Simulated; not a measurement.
# As3O2: one candidate structure

Aim: relax As3O2 from this start, anti-corundum type (R-3c, No. 167), and see where it ends.

Method: DFT PBE, scalar-relativistic, plane waves, PAW.

## 1. The system as given

The structure is trigonal, space group R-3c (No. 167). Conventional cell: a = 5.850 Å, b = 5.850 Å, c = 15.972 Å, α = 90.00°, β = 90.00°, γ = 120.00°. As (site symmetry 2) has 4 O at 2.28 to 2.42 Å as nearest neighbours. Around O (site symmetry 3) lie 6 As at 2.28 to 2.42 Å.

Coordinates:

```
As O
1.0
     2.92498    1.68874    5.32391
    -2.92498    1.68874    5.32391
     0.00000   -3.37748    5.32391
As O
6 4
Direct
  0.05625 0.44375 0.75000
  0.75000 0.05625 0.44375
  0.44375 0.75000 0.05625
  0.94375 0.55625 0.25000
  0.25000 0.94375 0.55625
  0.55625 0.25000 0.94375
  0.85218 0.85218 0.85218
  0.64782 0.64782 0.64782
  0.14782 0.14782 0.14782
  0.35218 0.35218 0.35218
```

## 2. A first look at the start

File input.yaml:

```yaml
crystal:
  lattice:
    - [2.9249819753, 1.6887391308, 5.3239064414]
    - [-2.9249819753, 1.6887391308, 5.3239064414]
    - [0.0, -3.3774782617, 5.3239064414]
  atoms:
    - { symbol: As, position: [0.05625, 0.44375, 0.75] }
    - { symbol: As, position: [0.75, 0.05625, 0.44375] }
    - { symbol: As, position: [0.44375, 0.75, 0.05625] }
    - { symbol: As, position: [0.94375, 0.55625, 0.25] }
    - { symbol: As, position: [0.25, 0.94375, 0.55625] }
    - { symbol: As, position: [0.55625, 0.25, 0.94375] }
    - { symbol: O, position: [0.85218, 0.85218, 0.85218] }
    - { symbol: O, position: [0.64782, 0.64782, 0.64782] }
    - { symbol: O, position: [0.14782, 0.14782, 0.14782] }
    - { symbol: O, position: [0.35218, 0.35218, 0.35218] }
basis:
  ecutwfc: 420
kpoints:
  mp_grid: { grid: [6, 6, 6] }
hamiltonian:
  xc: pbe
scf:
  occupations: { method: gaussian, width: 0.1 }
  lower_state_search: "off"
output:
  forces: true
  stress: true
  eigenvalues: true
```

Run with:

```bash
$ dft run input.yaml --threads 1 --pin off --max-ram 2560MiB --backend cpu --events-out ev --progress --plain --runs-dir out
```

The program printed (excerpt; [...] marks lines left out):

```text
Warning: RAYON_NUM_THREADS=1 ignored (pool sized by the plan → 1); use --threads N
[...]
Pseudopotentials: kind: paw
Pseudopotential: As, paw, valence charge 15, recommended cutoff 420 eV (normal), As.paw
Pseudopotential: O, paw, valence charge 6, recommended cutoff 420 eV (normal), O.paw
Functional definition: PBE
[...]
Crystal: 10 atoms, lattice volume = 157.786 Å³
Basis set: ecut = 420 eV, 3119 PW (Γ), exchange–correlation on 90×90×90 points (8 copies of the dense FFT grid, shifted against one another)
Bands: 69, of which v1, the nominal top of the filled ones, is band 57 counted from 1 (56 counted from 0)
Symmetry: 12 space group operations
Space group: R-3c (ITA 167), of the structure as read, at distance tolerance 5.4e-5 Å
[...]
Entropy (-TS):   -0.025681 eV (-2.568 meV/atom)
Fermi energy:    10.302134 eV
[...]
--- Forces (eV/Å), atoms counted from 1 ---
  atom   1  As     0.85212181     0.00000000    -0.00000000
  atom   2  As    -0.42606090     0.73795913     0.00000000
  atom   3  As    -0.42606090    -0.73795913    -0.00000000
  atom   4  As    -0.85212181     0.00000000     0.00000000
  atom   5  As     0.42606090    -0.73795913    -0.00000000
  atom   6  As     0.42606090     0.73795913     0.00000000
  atom   7  O      0.00000000    -0.00000000     0.13340803
  atom   8  O      0.00000000     0.00000000    -0.13340803
[...]
--- Stress (GPa, compression-positive) ---
       -1.516813      -0.000000       0.000000
        0.000000      -1.516813      -0.000000
        0.000000      -0.000000      -0.121885
  P = ⅓ Tr σ = -1.0518 GPa (-10.518 kbar)
--- Band table (eV; the first three rows and the last of 32) ---
[...]
```

It took 24 s on 1 thread of Arm Neoverse V1, shared host; peak memory 0.56 GiB.

Read-out: pressure -1.1 GPa, largest force 0.85 eV/Å, gap on this mesh none (metal). Stress or forces are large, so a loose relaxation on a coarse mesh comes first.

(Part 1 of 3 ends here.)
